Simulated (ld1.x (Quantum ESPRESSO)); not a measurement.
# Probing ld1.x with odd inputs (Ti, TM), part 2 of 3

Aim: generate and test a potential, then make single odd or senseless changes to its input and see how the program answers each.

ld1.x (Quantum ESPRESSO) 7.5; PBE, fully relativistic. Step numbers count through all parts.

### Step 3. Testing the new file in other configurations

File Ti.test.in:

```
 &input
   title='Ti', zed=22., rel=2, dft='PBE', iswitch=2,
   config='[Ar] 3d1 4s0 4p0', rel_dist='average'
 /
 &test
   file_pseudo='Ti.UPF', nconf=8,
   configts(1)='3s2 3p6 3d1 4s0 4p0',
   configts(2)='3s2 3p6 3d2 4s2 4p0',
   configts(3)='3s2 3p6 3d2 4s1 4p0',
   configts(4)='3s2 3p6 3d2 4s0 4p0',
   configts(5)='3s2 3p6 3d3 4s1 4p0',
   configts(6)='3s2 3p6 3d0 4s0 4p0',
   configts(7)='3s2 3p6 3d2.5 4s1.5 4p0',
   configts(8)='3s2 3p6 3d1 4s2 4p1'
 /
```

On the command line:

```console
$ ld1.x < Ti.test.in > Ti.test.out
```

Ti.test.out, the pseudopotential blocks, each with the warnings that came before it:

```text
     ---------------------- Testing the pseudopotential ----------------------

     Ti
     dirac relativistic calculation

     atomic number is 22.00   valence charge is 12.00
     dft =PBE   lsd =0 sic =0 latt =0  beta=0.20 tr2=1.0E-14
     mesh =1177 r(mesh) = 100.37945 xmin = -7.00 dx = 0.01250

     n l  j  nl             e AE (Ry)       e PS (Ry)    De AE-PS (Ry)
     1 0 0.5 3S   1( 2.00)       -6.98473       -6.98473       -0.00000
     2 1 0.5 3P   1( 2.00)       -5.24598       -5.24598        0.00000
     2 1 1.5 3P   1( 4.00)       -5.19519       -5.19521        0.00002
     3 2 1.5 3D   1( 0.40)       -2.55254       -2.55254        0.00000
     3 2 2.5 3D   1( 0.60)       -2.54790       -2.54790        0.00000
     2 0 0.5 4S   1( 0.00)       -1.94350       -1.91830       -0.02521  !
     3 1 0.5 4P   1( 0.00)       -1.54082       -1.49376       -0.04706  !
     3 1 1.5 4P   1( 0.00)       -1.53324       -1.48776       -0.04548  !

     eps = 1.4E-16  iter =  9

     Etot =   -1703.630406 Ry,    -851.815203 Ha,  -23179.072493 eV
     Etotps =  -136.696674 Ry,     -68.348337 Ha,   -1859.853002 eV

     Ekin =      41.165786 Ry,      20.582893 Ha,     560.089046 eV
     Encl =    -174.006514 Ry,     -87.003257 Ha,   -2367.479229 eV
     Ehrt =      68.089681 Ry,      34.044840 Ha,     926.407303 eV
     Ecxc =     -37.965613 Ry,     -18.982807 Ha,    -516.548480 eV
     (Ecc =     -24.076299 Ry,     -12.038149 Ha,    -327.574732 eV)
     Epseu=     -33.980014 Ry,     -16.990007 Ha,    -462.321642 eV

     ---------------------- End of pseudopotential test ----------------------

     Warning: n=1, l=0 expected 0 nodes, found 1
     Warning: n=2, l=1 expected 0 nodes, found 1
     ---------------------- Testing the pseudopotential ----------------------

     Ti
     dirac relativistic calculation

     atomic number is 22.00   valence charge is 12.00
     dft =PBE   lsd =0 sic =0 latt =0  beta=0.20 tr2=1.0E-14
     mesh =1177 r(mesh) = 100.37945 xmin = -7.00 dx = 0.01250

     n l  j  nl             e AE (Ry)       e PS (Ry)    De AE-PS (Ry)
     1 0 0.5 3S   1( 2.00)       -4.60271       -4.60975        0.00704  !
     2 1 0.5 3P   1( 2.00)       -2.88801       -2.89607        0.00807  !
     2 1 1.5 3P   1( 4.00)       -2.83966       -2.84759        0.00794  !
     3 2 1.5 3D   1( 0.80)       -0.31512       -0.33590        0.02078  !
     3 2 2.5 3D   1( 1.20)       -0.31173       -0.33236        0.02063  !
     2 0 0.5 4S   1( 2.00)       -0.32827       -0.32087       -0.00740  !
     3 1 0.5 4P   1( 0.00)       -0.10908       -0.10552       -0.00356
     3 1 1.5 4P   1( 0.00)       -0.10711       -0.10394       -0.00317

     eps = 4.1E-15  iter = 15

     Etot =   -1707.148548 Ry,    -853.574274 Ha,  -23226.939254 eV
     Etotps =  -140.198664 Ry,     -70.099332 Ha,   -1907.500003 eV
     dEtot_ae =      -3.518142 Ry
     dEtot_ps =      -3.501990 Ry,   Delta E=      -0.016152 Ry

     Ekin =      45.147230 Ry,      22.573615 Ha,     614.259357 eV
     Encl =    -202.376432 Ry,    -101.188216 Ha,   -2753.471626 eV
     Ehrt =      92.178602 Ry,      46.089301 Ha,    1254.153773 eV
     Ecxc =     -39.656983 Ry,     -19.828492 Ha,    -539.560743 eV
     (Ecc =     -24.076299 Ry,     -12.038149 Ha,    -327.574732 eV)
     Epseu=     -35.491081 Ry,     -17.745541 Ha,    -482.880763 eV

     ---------------------- End of pseudopotential test ----------------------

     ---------------------- Testing the pseudopotential ----------------------

     Ti
     dirac relativistic calculation

     atomic number is 22.00   valence charge is 12.00
     dft =PBE   lsd =0 sic =0 latt =0  beta=0.20 tr2=1.0E-14
     mesh =1177 r(mesh) = 100.37945 xmin = -7.00 dx = 0.01250

     n l  j  nl             e AE (Ry)       e PS (Ry)    De AE-PS (Ry)
     1 0 0.5 3S   1( 2.00)       -5.13811       -5.14338        0.00527  !
     2 1 0.5 3P   1( 2.00)       -3.42383       -3.42894        0.00511  !
     2 1 1.5 3P   1( 4.00)       -3.37554       -3.38045        0.00491
     3 2 1.5 3D   1( 0.80)       -0.83770       -0.85624        0.01855  !
     3 2 2.5 3D   1( 1.20)       -0.83413       -0.85253        0.01840  !
     2 0 0.5 4S   1( 1.00)       -0.76070       -0.74636       -0.01434  !
     3 1 0.5 4P   1( 0.00)       -0.48772       -0.47494       -0.01278  !
     3 1 1.5 4P   1( 0.00)       -0.48434       -0.47222       -0.01212  !

     eps = 1.0E-15  iter = 12

     Etot =   -1706.608574 Ry,    -853.304287 Ha,  -23219.592534 eV
     Etotps =  -139.669451 Ry,     -69.834726 Ha,   -1900.299695 eV
     dEtot_ae =      -2.978168 Ry
     dEtot_ps =      -2.972777 Ry,   Delta E=      -0.005391 Ry

     Ekin =      45.251587 Ry,      22.625793 Ha,     615.679202 eV
     Encl =    -195.986233 Ry,     -97.993116 Ha,   -2666.528536 eV
     Ehrt =      86.148719 Ry,      43.074360 Ha,    1172.113039 eV
     Ecxc =     -39.339521 Ry,     -19.669760 Ha,    -535.241446 eV
     (Ecc =     -24.076299 Ry,     -12.038149 Ha,    -327.574732 eV)
     Epseu=     -35.744004 Ry,     -17.872002 Ha,    -486.321954 eV

     ---------------------- End of pseudopotential test ----------------------

     ---------------------- Testing the pseudopotential ----------------------

     Ti
     dirac relativistic calculation

     atomic number is 22.00   valence charge is 12.00
     dft =PBE   lsd =0 sic =0 latt =0  beta=0.20 tr2=1.0E-14
     mesh =1177 r(mesh) = 100.37945 xmin = -7.00 dx = 0.01250

     n l  j  nl             e AE (Ry)       e PS (Ry)    De AE-PS (Ry)
     1 0 0.5 3S   1( 2.00)       -5.77252       -5.77825        0.00574  !
     2 1 0.5 3P   1( 2.00)       -4.05694       -4.06066        0.00371
     2 1 1.5 3P   1( 4.00)       -4.00855       -4.01196        0.00341
     3 2 1.5 3D   1( 0.80)       -1.44879       -1.46603        0.01724  !
     3 2 2.5 3D   1( 1.20)       -1.44500       -1.46210        0.01709  !
     2 0 0.5 4S   1( 0.00)       -1.24179       -1.21915       -0.02264  !
     3 1 0.5 4P   1( 0.00)       -0.91552       -0.88868       -0.02684  !
     3 1 1.5 4P   1( 0.00)       -0.91052       -0.88465       -0.02588  !

     eps = 3.8E-15  iter = 10

     Etot =   -1705.611030 Ry,    -852.805515 Ha,  -23206.020265 eV
     Etotps =  -138.690163 Ry,     -69.345082 Ha,   -1886.975798 eV
     dEtot_ae =      -1.980625 Ry
     dEtot_ps =      -1.993489 Ry,   Delta E=       0.012864 Ry

     Ekin =      45.238319 Ry,      22.619160 Ha,     615.498688 eV
     Encl =    -188.385756 Ry,     -94.192878 Ha,   -2563.118786 eV
     Ehrt =      79.555596 Ry,      39.777798 Ha,    1082.409023 eV
     Ecxc =     -39.002409 Ry,     -19.501204 Ha,    -530.654806 eV
     (Ecc =     -24.076299 Ry,     -12.038149 Ha,    -327.574732 eV)
     Epseu=     -36.095913 Ry,     -18.047957 Ha,    -491.109917 eV

     ---------------------- End of pseudopotential test ----------------------

     ---------------------- Testing the pseudopotential ----------------------

     Ti
     dirac relativistic calculation

     atomic number is 22.00   valence charge is 12.00
     dft =PBE   lsd =0 sic =0 latt =0  beta=0.20 tr2=1.0E-14
     mesh =1177 r(mesh) = 100.37945 xmin = -7.00 dx = 0.01250

     n l  j  nl             e AE (Ry)       e PS (Ry)    De AE-PS (Ry)
     1 0 0.5 3S   1( 2.00)       -4.35933       -4.34844       -0.01089  !
     2 1 0.5 3P   1( 2.00)       -2.65535       -2.64318       -0.01217  !
     2 1 1.5 3P   1( 4.00)       -2.60803       -2.59561       -0.01242  !
     3 2 1.5 3D   1( 1.20)       -0.14246       -0.14676        0.00430
     3 2 2.5 3D   1( 1.80)       -0.13971       -0.14384        0.00413
     2 0 0.5 4S   1( 1.00)       -0.27404       -0.26171       -0.01232  !
     3 1 0.5 4P   1( 0.00)       -0.08307       -0.07827       -0.00480
     3 1 1.5 4P   1( 0.00)       -0.08163       -0.07713       -0.00450

     eps = 9.0E-15  iter = 15

     Etot =   -1707.067265 Ry,    -853.533632 Ha,  -23225.833346 eV
     Etotps =  -140.139748 Ry,     -70.069874 Ha,   -1906.698404 eV
     dEtot_ae =      -3.436859 Ry
     dEtot_ps =      -3.443074 Ry,   Delta E=       0.006214 Ry

     Ekin =      47.106579 Ry,      23.553289 Ha,     640.917654 eV
     Encl =    -205.525014 Ry,    -102.762507 Ha,   -2796.310267 eV
     Ehrt =      94.882586 Ry,      47.441293 Ha,    1290.943354 eV
     Ecxc =     -39.958039 Ry,     -19.979020 Ha,    -543.656819 eV
     (Ecc =     -24.076299 Ry,     -12.038149 Ha,    -327.574732 eV)
     Epseu=     -36.645860 Ry,     -18.322930 Ha,    -498.592327 eV

     ---------------------- End of pseudopotential test ----------------------

     Warning: n=3, l=2 expected 0 nodes, found 1
     ---------------------- Testing the pseudopotential ----------------------

     Ti
     dirac relativistic calculation

     atomic number is 22.00   valence charge is 12.00
     dft =PBE   lsd =0 sic =0 latt =0  beta=0.20 tr2=1.0E-14
     mesh =1177 r(mesh) = 100.37945 xmin = -7.00 dx = 0.01250

     n l  j  nl             e AE (Ry)       e PS (Ry)    De AE-PS (Ry)
     1 0 0.5 3S   1( 2.00)       -8.37288       -8.32170       -0.05119  !
     2 1 0.5 3P   1( 2.00)       -6.60706       -6.55812       -0.04894  !
     2 1 1.5 3P   1( 4.00)       -6.55311       -6.50483       -0.04828  !
     3 2 1.5 3D   1( 0.00)       -3.84470       -3.76548       -0.07922  !
     3 2 2.5 3D   1( 0.00)       -3.83916       -3.76019       -0.07897  !
     2 0 0.5 4S   1( 0.00)       -2.73778       -2.70309       -0.03469  !
     3 1 0.5 4P   1( 0.00)       -2.26620       -2.18037       -0.08583  !
     3 1 1.5 4P   1( 0.00)       -2.25582       -2.17240       -0.08342  !

     eps = 6.4E-16  iter =  7

     Etot =   -1700.449025 Ry,    -850.224513 Ha,  -23135.787609 eV
     Etotps =  -133.548913 Ry,     -66.774456 Ha,   -1817.025525 eV
     dEtot_ae =       3.181380 Ry
     dEtot_ps =       3.147762 Ry,   Delta E=       0.033619 Ry

     Ekin =      35.829648 Ry,      17.914824 Ha,     487.487199 eV
     Encl =    -158.166203 Ry,     -79.083102 Ha,   -2151.960825 eV
     Ehrt =      56.572110 Ry,      28.286055 Ha,     769.702764 eV
     Ecxc =     -36.787468 Ry,     -18.393734 Ha,    -500.519001 eV
     (Ecc =     -24.076299 Ry,     -12.038149 Ha,    -327.574732 eV)
     Epseu=     -30.996999 Ry,     -15.498500 Ha,    -421.735661 eV

     ---------------------- End of pseudopotential test ----------------------

     ---------------------- Testing the pseudopotential ----------------------

     Ti
     dirac relativistic calculation

     atomic number is 22.00   valence charge is 12.00
     dft =PBE   lsd =0 sic =0 latt =0  beta=0.20 tr2=1.0E-14
     mesh =1177 r(mesh) = 100.37945 xmin = -7.00 dx = 0.01250

     n l  j  nl             e AE (Ry)       e PS (Ry)    De AE-PS (Ry)
     1 0 0.5 3S   1( 2.00)       -4.46335       -4.46148       -0.00187
     2 1 0.5 3P   1( 2.00)       -2.75477       -2.75265       -0.00213
     2 1 1.5 3P   1( 4.00)       -2.70702       -2.70469       -0.00233
     3 2 1.5 3D   1( 1.00)       -0.21404       -0.22676        0.01272  !
     3 2 2.5 3D   1( 1.50)       -0.21098       -0.22354        0.01256  !
     2 0 0.5 4S   1( 1.50)       -0.29705       -0.28730       -0.00975  !
     3 1 0.5 4P   1( 0.00)       -0.09349       -0.08960       -0.00389
     3 1 1.5 4P   1( 0.00)       -0.09182       -0.08827       -0.00355

     eps = 2.9E-15  iter = 18

     Etot =   -1707.122616 Ry,    -853.561308 Ha,  -23226.586431 eV
     Etotps =  -140.185430 Ry,     -70.092715 Ha,   -1907.319948 eV
     dEtot_ae =      -3.492210 Ry
     dEtot_ps =      -3.488756 Ry,   Delta E=      -0.003454 Ry

     Ekin =      46.266666 Ry,      23.133333 Ha,     629.490066 eV
     Encl =    -204.159913 Ry,    -102.079956 Ha,   -2777.737123 eV
     Ehrt =      93.701072 Ry,      46.850536 Ha,    1274.868037 eV
     Ecxc =     -39.827101 Ry,     -19.913550 Ha,    -541.875312 eV
     (Ecc =     -24.076299 Ry,     -12.038149 Ha,    -327.574732 eV)
     Epseu=     -36.166156 Ry,     -18.083078 Ha,    -492.065615 eV

     ---------------------- End of pseudopotential test ----------------------

     ---------------------- Testing the pseudopotential ----------------------

     Ti
     dirac relativistic calculation

     atomic number is 22.00   valence charge is 12.00
     dft =PBE   lsd =0 sic =0 latt =0  beta=0.20 tr2=1.0E-14
     mesh =1177 r(mesh) = 100.37945 xmin = -7.00 dx = 0.01250

     n l  j  nl             e AE (Ry)       e PS (Ry)    De AE-PS (Ry)
     1 0 0.5 3S   1( 2.00)       -5.06860       -5.08688        0.01828  !
     2 1 0.5 3P   1( 2.00)       -3.33636       -3.35845        0.02210  !
     2 1 1.5 3P   1( 4.00)       -3.28622       -3.30844        0.02222  !
     3 2 1.5 3D   1( 0.40)       -0.68772       -0.71431        0.02659  !
     3 2 2.5 3D   1( 0.60)       -0.68353       -0.71009        0.02656  !
     2 0 0.5 4S   1( 2.00)       -0.45726       -0.45470       -0.00255
     3 1 0.5 4P   1( 0.33)       -0.19056       -0.18589       -0.00467
     3 1 1.5 4P   1( 0.67)       -0.18754       -0.18348       -0.00406

     eps = 8.0E-15  iter = 16

     Etot =   -1706.805185 Ry,    -853.402593 Ha,  -23222.267575 eV
     Etotps =  -139.825688 Ry,     -69.912844 Ha,   -1902.425407 eV
     dEtot_ae =      -3.174780 Ry
     dEtot_ps =      -3.129014 Ry,   Delta E=      -0.045766 Ry

     Ekin =      42.263976 Ry,      21.131988 Ha,     575.030690 eV
     Encl =    -196.690334 Ry,     -98.345167 Ha,   -2676.108326 eV
     Ehrt =      87.401059 Ry,      43.700530 Ha,    1189.151989 eV
     Ecxc =     -39.137353 Ry,     -19.568676 Ha,    -532.490809 eV
     (Ecc =     -24.076299 Ry,     -12.038149 Ha,    -327.574732 eV)
     Epseu=     -33.663037 Ry,     -16.831518 Ha,    -458.008950 eV

     ---------------------- End of pseudopotential test ----------------------
```

The tests as a table, with energies relative to 3s2 3p6 3d1 4s0 4p0. A star marks tests that logged a warning. The frozen-core shift comes from a second all-electron run, not shown, with the core orbitals held at their reference shape; it is that run's ΔE less the relaxed one.

| valence configuration | charge | ΔE all-electron (eV) | error AE − PS (meV) | frozen-core shift (meV) |
| --- | --- | --- | --- | --- |
| 3s2 3p6 3d2 4s2 4p0 * | 0 | -47.867 | -220 | +0.2 |
| 3s2 3p6 3d2 4s1 4p0 | +1 | -40.520 | -73 | +0.3 |
| 3s2 3p6 3d2 4s0 4p0 | +2 | -26.948 | +175 | +0.4 |
| 3s2 3p6 3d3 4s1 4p0 | 0 | -46.761 | +85 | +0.7 |
| 3s2 3p6 3d0 4s0 4p0 * | +4 | 43.285 | +457 | +0.9 |
| 3s2 3p6 3d2.5 4s1.5 4p0 | 0 | -47.514 | -47 | +0.4 |
| 3s2 3p6 3d1 4s2 4p1 | 0 | -43.195 | -623 | +0.3 |

(Part 2 of 3 ends here.)
